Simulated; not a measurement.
# CuCl: the cost of one run

Method: DFT PBE, scalar-relativistic, plane waves, PAW.

### 1 The system as given

Symmetry: Pm-3n, No. 223, cubic system. Conventional cell: a = 6.369 Å, b = 6.369 Å, c = 6.369 Å, α = 90.00°, β = 90.00°, γ = 90.00°. Cu (site symmetry -4m2) is surrounded by 4 Cl at 2.25 Å. Cl (site symmetry -4m2) is surrounded by 4 Cu at 2.25 Å.

As a file:

```cif
data_structure
_symmetry_space_group_name_H-M 'Pm-3n'
_symmetry_Int_Tables_number 223
_cell_length_a 6.3691
_cell_length_b 6.3691
_cell_length_c 6.3691
_cell_angle_alpha 90.000
_cell_angle_beta 90.000
_cell_angle_gamma 90.000
_cell_volume 258.36
loop_
_atom_site_label
_atom_site_type_symbol
_atom_site_symmetry_multiplicity
_atom_site_Wyckoff_symbol
_atom_site_fract_x
_atom_site_fract_y
_atom_site_fract_z
_atom_site_occupancy
Cu1 Cu 6 d 0.50000 0.00000 0.75000 1
Cl1 Cl 6 c 0.00000 0.50000 0.75000 1
```

The cell is invented: 4-connected net, two elements alternating (Pm-3n, No. 223). Lengths come from tabulated atomic sizes and are only a guess.

### 2 Probe: one point on a coarse mesh

Contents of input.yaml:

```yaml
crystal:
  lattice:
    - [6.3690522, 0.0, 0.0]
    - [0.0, 6.3690522, 0.0]
    - [0.0, 0.0, 6.3690522]
  atoms:
    - { symbol: Cu, position: [0.5, 0.0, 0.75], spin: 1.0 }
    - { symbol: Cu, position: [0.75, 0.5, 0.0], spin: -1.0 }
    - { symbol: Cu, position: [0.0, 0.75, 0.5], spin: 1.0 }
    - { symbol: Cu, position: [0.5, 0.0, 0.25], spin: 1.0 }
    - { symbol: Cu, position: [0.25, 0.5, 0.0], spin: -1.0 }
    - { symbol: Cu, position: [0.0, 0.25, 0.5], spin: -1.0 }
    - { symbol: Cl, position: [0.0, 0.5, 0.75] }
    - { symbol: Cl, position: [0.75, 0.0, 0.5] }
    - { symbol: Cl, position: [0.5, 0.75, 0.0] }
    - { symbol: Cl, position: [0.0, 0.5, 0.25] }
    - { symbol: Cl, position: [0.25, 0.0, 0.5] }
    - { symbol: Cl, position: [0.5, 0.25, 0.0] }
basis:
  ecutwfc: 420
kpoints:
  mp_grid: { grid: [4, 4, 4] }
hamiltonian:
  xc: pbe
scf:
  occupations: { method: gaussian, width: 0.1 }
  lower_state_search: "off"
output:
  forces: true
  stress: true
  eigenvalues: true
  populations: true
magnetization:
  spin_polarized: true
```

Command:

```console
dft run input.yaml --threads 1 --pin off --max-ram 2560MiB --backend cpu --events-out ev --progress --plain --runs-dir out
```

What time and memory should one allow on 1 thread of Arm Neoverse V1, shared host?

About 5.4 min, with a peak of 1.1 GiB.
